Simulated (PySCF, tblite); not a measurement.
# C₅H₃BrN+: diradical character, part 2 of 4

tblite 0.8.0 and PySCF 2.14.0. Atoms count from 0.

## 9. Diradical character: M06/def2-SVP, geometry of multiplicity 3

Job settings and geometry (Å):

```
{"job": {"kind": "bs", "xc": "M06", "basis": "def2-SVP", "rks": true, "grid": 2}, "charge": 1, "high_spin_multiplicity": 3}
C      0.916595     1.107386     0.032188
C     -0.445011     1.225476     0.032376
N     -1.168246     0.081040    -0.005108
C     -0.607543    -1.151327    -0.041504
C      0.757298    -1.220033    -0.040398
C      1.587946    -0.107711    -0.004101
Br     3.429079    -0.233354    -0.004035
H     -0.989208     2.173066     0.060348
H     -2.187282     0.150613    -0.005272
H     -1.275861    -2.015847    -0.069451
```

With the program's defaults for keys left out, this is: M06/def2-SVP high-spin, broken-symmetry and restricted single points, gas phase.

The program printed:

```text
high-spin state, multiplicity 3
final grid: 96224 points
cycle   1  E = -2820.0171931223  dE = -4.855e-02  |g| = 1.247e-01  |ddm| = 6.972e-01
cycle   2  E = -2820.0219940745  dE = -4.801e-03  |g| = 1.202e-01  |ddm| = 2.572e-01
cycle   3  E = -2820.0292226384  dE = -7.229e-03  |g| = 4.158e-02  |ddm| = 1.574e-01
cycle   4  E = -2820.0309943687  dE = -1.772e-03  |g| = 2.200e-02  |ddm| = 6.583e-02
cycle   5  E = -2820.0319428824  dE = -9.485e-04  |g| = 1.565e-02  |ddm| = 6.051e-02
cycle   6  E = -2820.0324034122  dE = -4.605e-04  |g| = 6.412e-03  |ddm| = 4.921e-02
cycle   7  E = -2820.0324568146  dE = -5.340e-05  |g| = 2.734e-03  |ddm| = 1.597e-02
cycle   8  E = -2820.0324659247  dE = -9.110e-06  |g| = 4.821e-04  |ddm| = 7.995e-03
cycle   9  E = -2820.0324661542  dE = -2.296e-07  |g| = 1.936e-04  |ddm| = 1.189e-03
cycle  10  E = -2820.0324661779  dE = -2.363e-08  |g| = 7.901e-05  |ddm| = 2.890e-04
cycle  11  E = -2820.0324661834  dE = -5.520e-09  |g| = 3.735e-05  |ddm| = 1.479e-04
converged SCF energy = -2820.0324661834

broken-symmetry state, M_S = 0, start: spins of the second site flipped
final grid: 96224 points
cycle   1  E = -2820.0433509097  dE = -1.649e-02  |g| = 2.233e-02  |ddm| = 2.863e-01
cycle   2  E = -2820.0444295645  dE = -1.079e-03  |g| = 1.537e-02  |ddm| = 8.376e-02
cycle   3  E = -2820.0445994128  dE = -1.698e-04  |g| = 1.030e-02  |ddm| = 3.604e-02
cycle   4  E = -2820.0446854875  dE = -8.607e-05  |g| = 5.214e-03  |ddm| = 2.052e-02
cycle   5  E = -2820.0447019237  dE = -1.644e-05  |g| = 1.616e-03  |ddm| = 7.543e-03
cycle   6  E = -2820.0447042842  dE = -2.361e-06  |g| = 4.539e-04  |ddm| = 3.126e-03
cycle   7  E = -2820.0447046002  dE = -3.160e-07  |g| = 2.623e-04  |ddm| = 1.220e-03
cycle   8  E = -2820.0447046627  dE = -6.255e-08  |g| = 1.292e-04  |ddm| = 4.404e-04
cycle   9  E = -2820.0447046880  dE = -2.530e-08  |g| = 4.876e-05  |ddm| = 2.965e-04
cycle  10  E = -2820.0447046925  dE = -4.435e-09  |g| = 3.834e-05  |ddm| = 1.669e-04
converged SCF energy = -2820.0447046925

<S^2> high spin = 2.0355, broken symmetry = 0.8513
E(HS) - E(BS) = 2686.04 cm-1
J_noodleman = -2686.04 cm-1
J_unprojected = -1343.02 cm-1
J_yamaguchi = -2268.20 cm-1

restricted closed-shell singlet
final grid: 96224 points
cycle   1  E = -2820.0182978294  dE = -8.811e-03  |g| = 5.928e-02  |ddm| = 3.745e-01
cycle   2  E = -2820.0168903785  dE =  1.407e-03  |g| = 9.718e-02  |ddm| = 1.955e-01
cycle   3  E = -2820.0194302232  dE = -2.540e-03  |g| = 1.641e-02  |ddm| = 1.141e-01
cycle   4  E = -2820.0194824694  dE = -5.225e-05  |g| = 9.101e-03  |ddm| = 2.387e-02
cycle   5  E = -2820.0194335705  dE =  4.890e-05  |g| = 1.601e-02  |ddm| = 2.266e-02
cycle   6  E = -2820.0195079480  dE = -7.438e-05  |g| = 1.299e-03  |ddm| = 1.633e-02
cycle   7  E = -2820.0195085207  dE = -5.727e-07  |g| = 6.029e-04  |ddm| = 2.551e-03
cycle   8  E = -2820.0195086265  dE = -1.058e-07  |g| = 1.750e-04  |ddm| = 9.999e-04
cycle   9  E = -2820.0195086448  dE = -1.830e-08  |g| = 7.768e-05  |ddm| = 5.201e-04
cycle  10  E = -2820.0195086481  dE = -3.277e-09  |g| = 1.675e-05  |ddm| = 2.048e-04
converged SCF energy = -2820.0195086481
```

It took 43 s on 1 thread of Arm Neoverse V2, shared host; peak memory 0.57 GiB.

From this job:

| quantity | value |
| --- | --- |
| J (Yamaguchi) | -2268 cm⁻¹ |
| low less high spin, projected | -13.2 kcal/mol |
| closed shell less high spin (no spin gap: the broken-symmetry state lies far lower) | 8.1 kcal/mol |

## 10. Diradical character: PBE0/def2-SVP, geometry of multiplicity 3

The job, as its differences from that of step 9:

```diff
@@ -1,2 +1,2 @@
-{"job": {"kind": "bs", "xc": "M06", "basis": "def2-SVP", "rks": true, "grid": 2}, "charge": 1, "high_spin_multiplicity": 3}
+{"job": {"kind": "bs", "xc": "PBE0", "basis": "def2-SVP", "rks": true, "grid": 1}, "charge": 1, "high_spin_multiplicity": 3}
 C      0.916595     1.107386     0.032188
```

Level: PBE0/def2-SVP high-spin, broken-symmetry and restricted single points, gas phase.

The program printed:

```text
high-spin state, multiplicity 3
final grid: 45768 points
cycle   1  E = -2819.7173932993  dE = -3.867e-02  |g| = 1.048e-01  |ddm| = 5.358e-01
cycle   2  E = -2819.7215185183  dE = -4.125e-03  |g| = 1.090e-01  |ddm| = 2.326e-01
cycle   3  E = -2819.7278558899  dE = -6.337e-03  |g| = 3.037e-02  |ddm| = 1.369e-01
cycle   4  E = -2819.7296011154  dE = -1.745e-03  |g| = 2.170e-02  |ddm| = 7.275e-02
cycle   5  E = -2819.7308110168  dE = -1.210e-03  |g| = 1.289e-02  |ddm| = 8.313e-02
cycle   6  E = -2819.7310692939  dE = -2.583e-04  |g| = 5.078e-03  |ddm| = 4.291e-02
cycle   7  E = -2819.7310908297  dE = -2.154e-05  |g| = 1.527e-03  |ddm| = 9.028e-03
cycle   8  E = -2819.7310943893  dE = -3.560e-06  |g| = 3.902e-04  |ddm| = 5.770e-03
cycle   9  E = -2819.7310944887  dE = -9.937e-08  |g| = 1.172e-04  |ddm| = 7.946e-04
cycle  10  E = -2819.7310944995  dE = -1.083e-08  |g| = 6.238e-05  |ddm| = 2.374e-04
cycle  11  E = -2819.7310945024  dE = -2.841e-09  |g| = 2.535e-05  |ddm| = 1.062e-04
converged SCF energy = -2819.7310945024

broken-symmetry state, M_S = 0, start: spins of the second site flipped
final grid: 45768 points
cycle   1  E = -2819.7421615401  dE = -1.609e-02  |g| = 2.028e-02  |ddm| = 2.982e-01
cycle   2  E = -2819.7431045526  dE = -9.430e-04  |g| = 1.507e-02  |ddm| = 8.282e-02
cycle   3  E = -2819.7432826104  dE = -1.781e-04  |g| = 8.641e-03  |ddm| = 3.372e-02
cycle   4  E = -2819.7433588398  dE = -7.623e-05  |g| = 4.680e-03  |ddm| = 2.081e-02
cycle   5  E = -2819.7433732427  dE = -1.440e-05  |g| = 1.768e-03  |ddm| = 7.864e-03
cycle   6  E = -2819.7433758018  dE = -2.559e-06  |g| = 5.005e-04  |ddm| = 3.783e-03
cycle   7  E = -2819.7433760305  dE = -2.287e-07  |g| = 2.772e-04  |ddm| = 9.607e-04
cycle   8  E = -2819.7433760983  dE = -6.775e-08  |g| = 1.116e-04  |ddm| = 4.238e-04
cycle   9  E = -2819.7433761300  dE = -3.175e-08  |g| = 4.507e-05  |ddm| = 3.952e-04
cycle  10  E = -2819.7433761335  dE = -3.488e-09  |g| = 3.873e-05  |ddm| = 1.523e-04
converged SCF energy = -2819.7433761335

<S^2> high spin = 2.0320, broken symmetry = 0.8425
E(HS) - E(BS) = 2695.51 cm-1
J_noodleman = -2695.51 cm-1
J_unprojected = -1347.75 cm-1
J_yamaguchi = -2266.09 cm-1

restricted closed-shell singlet
final grid: 45768 points
cycle   1  E = -2819.7152069907  dE = -9.016e-03  |g| = 5.283e-02  |ddm| = 4.547e-01
cycle   2  E = -2819.7140115146  dE =  1.195e-03  |g| = 8.611e-02  |ddm| = 1.819e-01
cycle   3  E = -2819.7160316972  dE = -2.020e-03  |g| = 1.551e-02  |ddm| = 1.047e-01
cycle   4  E = -2819.7160625789  dE = -3.088e-05  |g| = 1.038e-02  |ddm| = 2.190e-02
cycle   5  E = -2819.7160560857  dE =  6.493e-06  |g| = 1.141e-02  |ddm| = 1.993e-02
cycle   6  E = -2819.7160941058  dE = -3.802e-05  |g| = 5.960e-04  |ddm| = 1.133e-02
cycle   7  E = -2819.7160942046  dE = -9.879e-08  |g| = 2.687e-04  |ddm| = 1.055e-03
cycle   8  E = -2819.7160942185  dE = -1.390e-08  |g| = 5.930e-05  |ddm| = 2.862e-04
cycle   9  E = -2819.7160942195  dE = -9.977e-10  |g| = 1.850e-05  |ddm| = 9.603e-05
converged SCF energy = -2819.7160942195
```

Run time: 17 s. Hardware: 1 thread of Arm Neoverse V2, shared host; peak memory 0.5 GiB.

From this job:

| quantity | value |
| --- | --- |
| J (Yamaguchi) | -2266 cm⁻¹ |
| low less high spin, projected | -13.2 kcal/mol |
| closed shell less high spin (no spin gap: the broken-symmetry state lies far lower) | 9.4 kcal/mol |

## 11. Diradical character: PBE0/def2-SVP, X2C in dimethylsulfoxide, grid 0, geometry of multiplicity 3

The job, as its differences from that of step 10:

```diff
@@ -1,2 +1,2 @@
-{"job": {"kind": "bs", "xc": "PBE0", "basis": "def2-SVP", "rks": true, "grid": 1}, "charge": 1, "high_spin_multiplicity": 3}
+{"job": {"kind": "bs", "xc": "PBE0", "basis": "def2-SVP", "rks": true, "grid": 0, "solvent": "dimethylsulfoxide", "x2c": true}, "charge": 1, "high_spin_multiplicity": 3}
 C      0.916595     1.107386     0.032188
```

Method: PBE0/def2-SVP high-spin, broken-symmetry and restricted single points, scalar X2C, IEF-PCM dimethylsulfoxide.

The program printed:

```text
high-spin state, multiplicity 3
final grid: 10800 points
cycle   1  E = -2844.5292970737  dE =  4.382e-01  |g| = 2.347e-01  |ddm| = 2.806e+00
cycle   2  E = -2844.5328614334  dE = -3.564e-03  |g| = 2.872e-01  |ddm| = 6.555e-01
cycle   3  E = -2844.5718459718  dE = -3.898e-02  |g| = 3.742e-02  |ddm| = 2.905e-01
cycle   4  E = -2844.5728012291  dE = -9.553e-04  |g| = 2.243e-02  |ddm| = 6.153e-02
cycle   5  E = -2844.5731815146  dE = -3.803e-04  |g| = 7.965e-03  |ddm| = 3.116e-02
cycle   6  E = -2844.5733046481  dE = -1.231e-04  |g| = 4.149e-03  |ddm| = 1.814e-02
cycle   7  E = -2844.5733680813  dE = -6.343e-05  |g| = 2.473e-03  |ddm| = 1.591e-02
cycle   8  E = -2844.5733932170  dE = -2.514e-05  |g| = 1.429e-03  |ddm| = 1.252e-02
cycle   9  E = -2844.5733977605  dE = -4.544e-06  |g| = 6.209e-04  |ddm| = 5.522e-03
cycle  10  E = -2844.5733983059  dE = -5.453e-07  |g| = 3.375e-04  |ddm| = 1.932e-03
cycle  11  E = -2844.5733983958  dE = -8.992e-08  |g| = 1.582e-04  |ddm| = 6.190e-04
cycle  12  E = -2844.5733984180  dE = -2.220e-08  |g| = 3.858e-05  |ddm| = 2.867e-04
cycle  13  E = -2844.5733984197  dE = -1.708e-09  |g| = 1.663e-05  |ddm| = 8.168e-05
converged SCF energy = -2844.5733984197

broken-symmetry state, M_S = 0, start: spins of the second site flipped
final grid: 10800 points
cycle   1  E = -2844.5852173715  dE = -1.688e-02  |g| = 1.970e-02  |ddm| = 3.032e-01
cycle   2  E = -2844.5862615885  dE = -1.044e-03  |g| = 1.129e-02  |ddm| = 8.237e-02
cycle   3  E = -2844.5864056538  dE = -1.441e-04  |g| = 7.107e-03  |ddm| = 2.828e-02
cycle   4  E = -2844.5864675260  dE = -6.187e-05  |g| = 2.267e-03  |ddm| = 2.012e-02
cycle   5  E = -2844.5864713239  dE = -3.798e-06  |g| = 1.585e-03  |ddm| = 5.796e-03
cycle   6  E = -2844.5864729580  dE = -1.634e-06  |g| = 3.961e-04  |ddm| = 2.443e-03
cycle   7  E = -2844.5864730531  dE = -9.502e-08  |g| = 1.936e-04  |ddm| = 5.621e-04
cycle   8  E = -2844.5864730785  dE = -2.540e-08  |g| = 7.506e-05  |ddm| = 2.449e-04
cycle   9  E = -2844.5864730869  dE = -8.485e-09  |g| = 3.403e-05  |ddm| = 1.834e-04
converged SCF energy = -2844.5864730869

<S^2> high spin = 2.0344, broken symmetry = 0.8303
E(HS) - E(BS) = 2869.56 cm-1
J_noodleman = -2869.56 cm-1
J_unprojected = -1434.78 cm-1
J_yamaguchi = -2383.11 cm-1

restricted closed-shell singlet
final grid: 10800 points
cycle   1  E = -2844.5601130059  dE = -9.271e-03  |g| = 4.033e-02  |ddm| = 4.647e-01
cycle   2  E = -2844.5594451457  dE =  6.679e-04  |g| = 6.603e-02  |ddm| = 1.198e-01
cycle   3  E = -2844.5603148443  dE = -8.697e-04  |g| = 3.276e-02  |ddm| = 8.861e-02
cycle   4  E = -2844.5606190289  dE = -3.042e-04  |g| = 9.217e-03  |ddm| = 4.122e-02
cycle   5  E = -2844.5606418664  dE = -2.284e-05  |g| = 3.317e-03  |ddm| = 1.140e-02
cycle   6  E = -2844.5606442700  dE = -2.404e-06  |g| = 8.514e-04  |ddm| = 3.762e-03
cycle   7  E = -2844.5606444378  dE = -1.678e-07  |g| = 2.376e-04  |ddm| = 9.129e-04
cycle   8  E = -2844.5606444503  dE = -1.252e-08  |g| = 3.465e-05  |ddm| = 2.646e-04
cycle   9  E = -2844.5606444510  dE = -6.762e-10  |g| = 1.693e-05  |ddm| = 9.171e-05
converged SCF energy = -2844.5606444510
```

Wall time 12 s (1 thread of Arm Neoverse V2, shared host); peak memory 0.5 GiB.

Key values:

| quantity | value |
| --- | --- |
| J (Yamaguchi) | -2383 cm⁻¹ |
| low less high spin, projected | -13.9 kcal/mol |
| closed shell less high spin (no spin gap: the broken-symmetry state lies far lower) | 8.0 kcal/mol |

## 12. Diradical character: CASSCF and SC-NEVPT2/def2-SV(P) (6,6), geometry of multiplicity 3

The job, as its differences from that of step 11:

```diff
@@ -1,2 +1,2 @@
-{"job": {"kind": "bs", "xc": "PBE0", "basis": "def2-SVP", "rks": true, "grid": 0, "solvent": "dimethylsulfoxide", "x2c": true}, "charge": 1, "high_spin_multiplicity": 3}
+{"job": {"kind": "cas", "basis": "def2-SV(P)", "active": "natural", "max": 6, "thr": 0.006, "orbitals": "average", "x2c": false}, "charge": 1, "high_spin_multiplicity": 3}
 C      0.916595     1.107386     0.032188
```

Method: CASSCF and SC-NEVPT2/def2-SV(P) spin states, gas phase.

The program printed:

```text
start orbitals: natural orbitals of the high-spin HF determinant (converged)
active space: 6 electrons in 6 orbitals, 34 closed; orbitals optimised for multiplicities 3 1
macro   0  E = -2817.0926356943  dE =  0.000e+00  |g| = 9.001e-02
macro   1  E = -2817.0959195356  dE = -3.284e-03  |g| = 3.402e-02
macro   2  E = -2817.0966284525  dE = -7.089e-04  |g| = 1.506e-02
macro   3  E = -2817.0970774779  dE = -4.490e-04  |g| = 1.898e-02
macro   4  E = -2817.0975423894  dE = -4.649e-04  |g| = 3.070e-02
macro   5  E = -2817.0977958094  dE = -2.534e-04  |g| = 1.656e-02
macro   6  E = -2817.0979126167  dE = -1.168e-04  |g| = 4.509e-03
macro   7  E = -2817.0979196144  dE = -6.998e-06  |g| = 1.858e-03
macro   8  E = -2817.0979209735  dE = -1.359e-06  |g| = 5.797e-04
macro   9  E = -2817.0979210379  dE = -6.435e-08  |g| = 2.432e-04
CASSCF converged, mean energy = -2817.0979210379
2S+1 = 3  root 0  E(CAS) = -2817.08919918  E(NEVPT2) = -2818.00076328  occupations 1.932 1.927 1.001 0.999 0.074 0.067
2S+1 = 3  root 1  E(CAS) = -2816.95226758  E(NEVPT2) = -2817.89742890  occupations 1.834 1.828 1.096 1.078 0.092 0.072
2S+1 = 1  root 0  E(CAS) = -2817.10664289  E(NEVPT2) = -2818.02019029  occupations 1.936 1.934 1.445 0.555 0.066 0.065
2S+1 = 1  root 1  E(CAS) = -2816.94977562  E(NEVPT2) = -2817.89194370  occupations 1.773 1.757 1.147 1.147 0.100 0.075
2S+1 = 1  root 2  E(CAS) = -2816.93161304  E(NEVPT2) = -2817.87330350  occupations 1.598 1.574 1.334 1.293 0.108 0.092
D(spin-spin) = -0.1451 cm-1, E/D = 0.089
D(spin-orbit) = 0.0082 cm-1, D(total) = -0.1368 cm-1, E/D = 0.112
```

Wall time 10 s (1 thread of Arm Neoverse V2, shared host); peak memory 0.5 GiB.

From this job:

| quantity | value |
| --- | --- |
| J (CASSCF) | -1914 cm⁻¹ |
| J (NEVPT2) | -2132 cm⁻¹ |
| low less high spin (NEVPT2) | -12.2 kcal/mol |
| diradical index y0 | 0.55 |
| zero-field D | -0.137 cm⁻¹ |

## 13. Diradical character (C5H3BrN+ (quartet)): M06/def2-SVP, geometry of multiplicity 3

The job, as its differences from that of step 12:

```diff
@@ -1,2 +1,2 @@
-{"job": {"kind": "cas", "basis": "def2-SV(P)", "active": "natural", "max": 6, "thr": 0.006, "orbitals": "average", "x2c": false}, "charge": 1, "high_spin_multiplicity": 3}
+{"job": {"kind": "bs", "xc": "M06", "basis": "def2-SVP", "rks": true, "grid": 2}, "charge": 1, "high_spin_multiplicity": 4}
 C      0.916595     1.107386     0.032188
```

Method: M06/def2-SVP high-spin, broken-symmetry and restricted single points, gas phase.

The program printed:

```text
RuntimeError: Electron number 74 and spin 3 are not consistent
Note mol.spin = 2S = Nalpha - Nbeta, not 2S+1
```

Hardware: 1 thread of Arm Neoverse V2, shared host.

Diagnosis: Charge and multiplicity don't fit the number of electrons: an even count needs an odd multiplicity, and the reverse. Cure: mend the charge or the multiplicity.

## 14. Diradical character: CASSCF and SC-NEVPT2/def2-SVP (2,2), geometry of multiplicity 1

Job settings and geometry (Å):

```
{"job": {"kind": "cas", "basis": "def2-SVP", "active": "magnetic"}, "charge": 1, "high_spin_multiplicity": 3}
C      0.886131     1.016984     0.029753
C     -0.465173     1.198727     0.031741
N     -1.232801     0.085921    -0.005271
C     -0.625017    -1.121598    -0.041077
C      0.738494    -1.126431    -0.037463
C      1.672413    -0.114076    -0.003716
Br     3.495790    -0.239764    -0.003179
H     -0.954574     2.175711     0.060865
H     -2.254011     0.156250    -0.005950
H     -1.243485    -2.022415    -0.070660
```

Level: CASSCF and SC-NEVPT2/def2-SVP spin states, gas phase.

The program printed:

```text
start orbitals: natural orbitals of the high-spin HF determinant (converged)
active space: 2 electrons in 2 orbitals, 36 closed; orbitals optimised for multiplicities 3 1
macro   0  E = -2817.0544157566  dE =  0.000e+00  |g| = 1.309e-01
macro   1  E = -2817.0577364345  dE = -3.321e-03  |g| = 4.982e-02
macro   2  E = -2817.0583283012  dE = -5.919e-04  |g| = 2.253e-02
macro   3  E = -2817.0583975015  dE = -6.920e-05  |g| = 1.314e-02
macro   4  E = -2817.0584191879  dE = -2.169e-05  |g| = 4.058e-03
macro   5  E = -2817.0584222092  dE = -3.021e-06  |g| = 1.959e-03
macro   6  E = -2817.0584226997  dE = -4.905e-07  |g| = 6.494e-04
macro   7  E = -2817.0584227864  dE = -8.673e-08  |g| = 2.271e-04
CASSCF converged, mean energy = -2817.0584227864
2S+1 = 3  root 0  E(CAS) = -2817.04233058  E(NEVPT2) = -2818.01705897  occupations 1.000 1.000
2S+1 = 1  root 0  E(CAS) = -2817.07451499  E(NEVPT2) = -2818.05780825  occupations 1.527 0.473
2S+1 = 1  root 1  E(CAS) = -2816.64543499  E(NEVPT2) = -2818.00619424  occupations 1.002 0.998
2S+1 = 1  root 2  E(CAS) = -2816.60744580  E(NEVPT2) = -2817.98507867  occupations 1.527 0.473
D(spin-spin) = -0.1719 cm-1, E/D = 0.102
D(spin-orbit) = 0.0053 cm-1, D(total) = -0.1746 cm-1, E/D = 0.116
```

Wall time 10 s (1 thread of Arm Neoverse V2, shared host); peak memory 0.49 GiB.

Key values:

| quantity | value |
| --- | --- |
| J (CASSCF) | -3532 cm⁻¹ |
| J (NEVPT2) | -4472 cm⁻¹ |
| low less high spin (NEVPT2) | -25.6 kcal/mol |
| diradical index y0 | 0.47 |
| zero-field D | -0.175 cm⁻¹ |

## 15. Diradical character: CASSCF and SC-NEVPT2/def2-SVP (8,8), geometry of multiplicity 1

The job, as its differences from that of step 14:

```diff
@@ -1,2 +1,2 @@
-{"job": {"kind": "cas", "basis": "def2-SVP", "active": "magnetic"}, "charge": 1, "high_spin_multiplicity": 3}
+{"job": {"kind": "cas", "basis": "def2-SVP", "active": "natural", "max": 8}, "charge": 1, "high_spin_multiplicity": 3}
 C      0.886131     1.016984     0.029753
```

With the program's defaults for keys left out, this is: CASSCF and SC-NEVPT2/def2-SVP spin states, gas phase.

The program printed:

```text
start orbitals: natural orbitals of the high-spin HF determinant (converged)
active space: 8 electrons in 8 orbitals, 33 closed; orbitals optimised for multiplicities 3 1
macro   0  E = -2817.1324381310  dE =  0.000e+00  |g| = 1.124e-01
macro   1  E = -2817.1362913521  dE = -3.853e-03  |g| = 3.887e-02
macro   2  E = -2817.1368295699  dE = -5.382e-04  |g| = 1.030e-02
macro   3  E = -2817.1368568219  dE = -2.725e-05  |g| = 3.904e-03
macro   4  E = -2817.1368621675  dE = -5.346e-06  |g| = 1.817e-03
macro   5  E = -2817.1368626161  dE = -4.486e-07  |g| = 8.154e-04
macro   6  E = -2817.1368626804  dE = -6.425e-08  |g| = 1.497e-04
CASSCF converged, mean energy = -2817.1368626804
2S+1 = 3  root 0  E(CAS) = -2817.11812315  E(NEVPT2) = -2818.02158216  occupations 1.961 1.911 1.898 1.002 0.998 0.098 0.094 0.038
2S+1 = 3  root 1  E(CAS) = -2816.99227442  occupations 1.934 1.861 1.854 1.065 1.053 0.102 0.093 0.037
2S+1 = 1  root 0  E(CAS) = -2817.15560222  E(NEVPT2) = -2818.06275188  occupations 1.962 1.914 1.909 1.596 0.404 0.091 0.089 0.037
2S+1 = 1  root 1  E(CAS) = -2816.98902138  occupations 1.932 1.819 1.808 1.097 1.086 0.115 0.105 0.038
2S+1 = 1  root 2  E(CAS) = -2816.95804001  occupations 1.935 1.648 1.584 1.316 1.168 0.178 0.123 0.047
D(spin-spin) = -0.1883 cm-1, E/D = 0.056
D(spin-orbit) = 0.0129 cm-1, D(total) = -0.1754 cm-1, E/D = 0.063
```

It took 7 s on 1 thread of Arm Neoverse V2, shared host; peak memory 0.4 GiB.

In short:

| quantity | value |
| --- | --- |
| J (CASSCF) | -4113 cm⁻¹ |
| J (NEVPT2) | -4518 cm⁻¹ |
| low less high spin (NEVPT2) | -25.8 kcal/mol |
| diradical index y0 | 0.40 |
| zero-field D | -0.175 cm⁻¹ |

(Part 2 of 4 ends here.)
